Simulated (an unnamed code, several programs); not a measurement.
An ordered 4-atom cell of MgCdS2 on the wurtzite lattice (P3m1), relaxed with PBE in the unnamed code (plane waves, PAW): space group P3m1 (No. 156), trigonal; a = 4.123 Å, c = 6.672 Å in the conventional setting, 24.55 Å³ an atom. Mg has 4 S at 2.47–2.49 Å; Cd has 4 S at 2.55–2.57 Å; S has 1 Mg at 2.47 Å and 3 Cd at 2.55 Å; S has 3 Mg at 2.49 Å and 1 Cd at 2.57 Å. The cell was then scaled with its shape and fractional coordinates held, which makes it stiffer than a relaxed compression. Simulation only: spin-unpolarised, and no claim that this is the phase found in nature.

```tsv
V (Å³/atom)	E (meV/atom)
23.080	16.86
23.816	4.01
24.553	0.00
26.026	13.51
```

(1) Pass a cubic E = c₀ + c₁u + c₂u² + c₃u³, with u = V − 24.369 Å³, through these points.

(2) Where is the minimum, and what bulk modulus follows?

(3) Predict the energy and the pressure at the withheld volume, 25.290 Å³.

Answers

(1) c₀ = 0.24, c₁ = -2.627, c₂ = 7.288, c₃ = -0.5251 (meV and Å³).

(2) dE/du = 0 at u = +0.184, so V₀ = 24.55 Å³. B = V₀ d²E/dV² = 24.55 × (2c₂ + 6c₃u) = 24.55 × 13.998 = 344 meV/Å³, and 1 meV/Å³ is 0.16022 GPa: 55 GPa. A third-order Birch-Murnaghan fit to all five points gives 24.56 Å³ and 55 GPa.

(3) With u = +0.921: E ≈ 3.59 meV and P = −dE/dV ≈ -1.52 GPa. The run gives 3.54 meV and, from its stress, -1.51 GPa.

Cost: 5 of the runs behind this (PBE single point; inputs of 4 atoms) took 2.5 to 2.9 s of wall time each (median 2.5 s), on 2 threads of Arm Neoverse V1. Launch command: `dft run input.yaml --threads 2 --pin off --max-ram 2764MiB --backend cpu --events-out ev --progress --plain --runs-dir out`. The hosts were shared, so the times are rough. The unnamed code was a development build.
